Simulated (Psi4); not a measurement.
# SnCl2F2 (SMILES [F][Sn]([F])([Cl])[Cl]) at wB97X-V/def2-SVP (core potential)

What is the vertical ionisation energy of SnCl2F2 at wB97X-V/def2-SVP (core potential)? 

The results are computed with Psi4 1.11.

11 further runs of the same task are left out: 10 that didn't finish, 1 set aside as unsound or not needed.

**1. The structure to begin with**

SnCl2F2: 5 atoms, total charge 0, spin state singlet. SMILES: `[F][Sn]([F])([Cl])[Cl]`. The coordinates come from a PBE0-D4/def2-TZVP relaxation.

Bond lengths: F1–Sn2 1.887 Å, Sn2–F3 1.887 Å, Sn2–Cl4 2.271 Å, Sn2–Cl5 2.271 Å. Angles: F1–Sn2–F3 105.5°, F1–Sn2–Cl4 109.3°, F1–Sn2–Cl5 109.3°, F3–Sn2–Cl4 109.2°, F3–Sn2–Cl5 109.2°, Cl4–Sn2–Cl5 114.0°.

**2. A single-point energy at wB97X-V/def2-SVP (core potential)**

Input file cl2f2sn.xyz:

```xyz
5
Cl2F2Sn
F     -0.136000    -0.318500     1.871500
Sn     0.031600    -0.036600     0.013600
F      1.509000    -1.080200    -0.523100
Cl    -1.837700    -0.793000    -1.030000
Cl     0.483000     2.154700    -0.373400
```

Input file run.py:

```python
import numpy as np
from ase.calculators.psi4 import Psi4
from ase.io import read

atoms = read('cl2f2sn.xyz')
calc = Psi4(atoms=atoms, method='wb97x-v', basis='def2-SVP', memory='2200MB', num_threads=1, charge=0, multiplicity=1, label='psi4-calc')
calc.psi4.set_options({'puream': True, 'e_convergence': 1e-09, 'd_convergence': 1e-08, 'scf_type': 'pk', 'dft_radial_points': 99, 'dft_spherical_points': 590})
atoms.calc = calc

print(f'energy: {atoms.get_potential_energy():.6f} eV')
```

Command:

```
$ python run.py
```

psi4-calc.dat:

```text
[...]
    !!!  WARNING: ECP capability is in beta. Please check occupations closely.  !!!
[...]
  Running in c1 symmetry.
[...]
  Nuclear repulsion =  435.160608896010217
[...]
  Multiplicity = 1
[...]
  Nalpha       = 37
  Nbeta        = 37
[...]
    Number of basis functions: 90
[...]
   @RKS iter   1: -1333.69651136794187   -1.80921e+00   6.72452e-03 DIIS/ADIIS
[...]
   @RKS iter  12: -1333.84049409812724   -6.82121e-13   4.83973e-09 DIIS
[...]
    Orbital Energies [Eh]
    ---------------------
    Doubly Occupied:
       1A   -101.531489     2A   -101.531459     3A    -24.761858
       4A    -24.761827     5A     -9.595843     6A     -9.595829
       7A     -7.356660     8A     -7.356651     9A     -7.348288
      10A     -7.348277    11A     -7.348268    12A     -7.348261
      13A     -5.317656    14A     -3.667200    15A     -3.666098
      16A     -3.665549    17A     -1.319120    18A     -1.306160
      19A     -1.258232    20A     -1.249720    21A     -1.249260
      22A     -1.227358    23A     -1.197269    24A     -0.985780
      25A     -0.968934    26A     -0.674407    27A     -0.570623
      28A     -0.563883    29A     -0.562648    30A     -0.528271
      31A     -0.521036    32A     -0.520763    33A     -0.497776
      34A     -0.473074    35A     -0.470840    36A     -0.464296
[...]
  @RKS Final Energy: -1333.84049409812724
   => Energetics <=
    Nuclear Repulsion Energy =            435.1606088960102170
    One-Electron Energy =               -2792.2482885265544610
    Two-Electron Energy =                1093.3115148713545750
    DFT Exchange-Correlation Energy =     -70.3620484819611818
    Empirical Dispersion Energy =           0.0000000000000000
    VV10 Nonlocal Energy =                  0.2977191430235627
    Total Energy =                      -1333.8404940981272375
[...]
 Multipole Moments:
 ------------------------------------------------------------------------------------
     Multipole            Electronic (a.u.)      Nuclear  (a.u.)        Total (a.u.)
 ------------------------------------------------------------------------------------
 L = 1.  Multiply by 2.5417464519 to convert [e a0] to [Debye]
 Dipole X            :          7.8088470           -8.1149820           -0.3061350
 Dipole Y            :         -7.9024549            8.2122981            0.3098432
 Dipole Z            :          7.8809110           -8.1894410           -0.3085300
 Magnitude           :                                                    0.5337717
[...]
```

Standard output:

```text
energy: -36295.648580 eV
```

Run time: 37 s. Hardware: 1 thread of Intel Xeon 6975P-C (Granite Rapids), shared host; peak memory 0.9 GiB.

**3. The doublet cation at the same level**

cl2f2sn.xyz is that of step 2.

Input file cl2f2sn.py:

```python
import psi4

psi4.set_memory('2200 MB')
psi4.set_num_threads(1)
psi4.core.set_output_file('run.log', False)

with open('cl2f2sn.xyz') as f:
    atoms = ''.join(f.readlines()[2:])
geom = psi4.geometry('1 2\n' + atoms + 'symmetry c1\nno_reorient\nno_com')

options = {'basis': 'def2-SVP', 'reference': 'uks', 'puream': True, 'e_convergence': 1e-09, 'd_convergence': 1e-08, 'scf_type': 'pk', 'dft_radial_points': 99, 'dft_spherical_points': 590, 'maxiter': 100}
psi4.set_options(options)

energy_value = psi4.energy('wb97x-v', molecule=geom)
print(f'total energy {energy_value:.8f} hartree = {energy_value * 27.211386:.5f} eV')
for k, v in sorted(psi4.core.scalar_variables().items()):
    print(f'{k:45s} {v:18.10f}')
```

Command:

```
$ python cl2f2sn.py
```

run.log:

```text
[...]
    !!!  WARNING: ECP capability is in beta. Please check occupations closely.  !!!
[...]
  Running in c1 symmetry.
[...]
  Nuclear repulsion =  435.160608896010217
[...]
  Multiplicity = 2
[...]
  Nalpha       = 37
  Nbeta        = 36
[...]
    Number of basis functions: 90
[...]
   @UKS iter   1: -1333.20723154529583   -1.33836e+00   6.77833e-03 ADIIS/DIIS
[...]
   @UKS iter  34: -1333.36932866947745   -2.93312e-11   9.99749e-09 DIIS
[...]
   @S^2 Observed:                7.686989782E-01
[...]
    Orbital Energies [Eh]
    ---------------------
    Alpha Occupied:
       1A   -101.818609     2A   -101.818497     3A    -24.951136
       4A    -24.951108     5A     -9.881194     6A     -9.881087
       7A     -7.645383     8A     -7.645270     9A     -7.636683
      10A     -7.636577    11A     -7.630332    12A     -7.630228
      13A     -5.536944    14A     -3.888500    15A     -3.885193
      16A     -3.882743    17A     -1.520479    18A     -1.507874
      19A     -1.480943    20A     -1.468584    21A     -1.467767
      22A     -1.431678    23A     -1.397436    24A     -1.257756
      25A     -1.243270    26A     -0.895094    27A     -0.788055
      28A     -0.784920    29A     -0.764074    30A     -0.747830
      31A     -0.739516    32A     -0.725271    33A     -0.713456
      34A     -0.710431    35A     -0.708264    36A     -0.705348
[...]
  @UKS Final Energy: -1333.36932866947745
   => Energetics <=
    Nuclear Repulsion Energy =            435.1606088960102170
    One-Electron Energy =               -2774.7889848323270598
    Two-Electron Energy =                1076.1094391729552626
    DFT Exchange-Correlation Energy =     -70.1454706955285161
    Empirical Dispersion Energy =           0.0000000000000000
    VV10 Nonlocal Energy =                  0.2950787894127203
    Total Energy =                      -1333.3693286694774542
[...]
 Multipole Moments:
 ------------------------------------------------------------------------------------
     Multipole            Electronic (a.u.)      Nuclear  (a.u.)        Total (a.u.)
 ------------------------------------------------------------------------------------
 L = 1.  Multiply by 2.5417464519 to convert [e a0] to [Debye]
 Dipole X            :         17.6838774          -18.8551204           -1.1712430
 Dipole Y            :        -17.2600392           18.4350342            1.1749951
 Dipole Z            :         20.3708444          -21.5863415           -1.2154972
 Magnitude           :                                                    2.0566616
[...]
```

On the terminal:

```text
total energy -1333.36932867 hartree = -36282.82748 eV
CURRENT ENERGY                                  -1333.3693286695
CURRENT REFERENCE ENERGY                        -1333.3693286695
DD SOLVATION ENERGY                                 0.0000000000
DFT FUNCTIONAL TOTAL ENERGY                     -1333.3693286695
DFT TOTAL ENERGY                                -1333.3693286695
DFT VV10 ENERGY                                     0.2950787894
DFT XC ENERGY                                     -70.1454706955
GRID ELECTRONS ALPHA                               37.0000085802
GRID ELECTRONS BETA                                36.0000086423
GRID ELECTRONS TOTAL                               73.0000172225
NUCLEAR REPULSION ENERGY                          435.1606088960
ONE-ELECTRON ENERGY                             -2774.7889848323
PCM POLARIZATION ENERGY                             0.0000000000
PE ENERGY                                           0.0000000000
SCF ITERATION ENERGY                            -1333.3693286695
SCF ITERATIONS                                     34.0000000000
SCF TOTAL ENERGY                                -1333.3693286695
TWO-ELECTRON ENERGY                              1076.1094391730
XC GRID RADIAL POINTS                              99.0000000000
XC GRID SPHERICAL POINTS                          590.0000000000
XC GRID TOTAL POINTS                           275601.0000000000
```

Run time: 1.7 min. Hardware: 1 thread of Intel Xeon 6975P-C (Granite Rapids), shared host; peak memory 0.89 GiB.

**4. Results**

Level: wB97X-V/def2-SVP (core potential).

| quantity | value |
| --- | --- |
| singlet SnCl2F2: total energy | -1333.84049 Eh |
| singlet SnCl2F2: dipole moment | 1.36 D |
| singlet SnCl2F2: HOMO energy | -12.51 eV |
| singlet SnCl2F2: LUMO energy | -0.89 eV |
| singlet SnCl2F2: HOMO–LUMO gap | 11.61 eV |
| doublet cation: total energy | -1333.36933 Eh |
| doublet cation: HOMO energy (highest over α and β) | -17.85 eV |
| doublet cation: LUMO energy (lowest over α and β) | -13.11 eV |
| doublet cation: ⟨S²⟩ | 0.769 |
| vertical ionisation energy (to the doublet cation) | 12.821 eV |

In words: The vertical ionisation energy comes to 12.82 eV (296 kcal/mol). The negative HOMO energy of the first species, 12.51 eV, lies 0.32 eV below that difference.
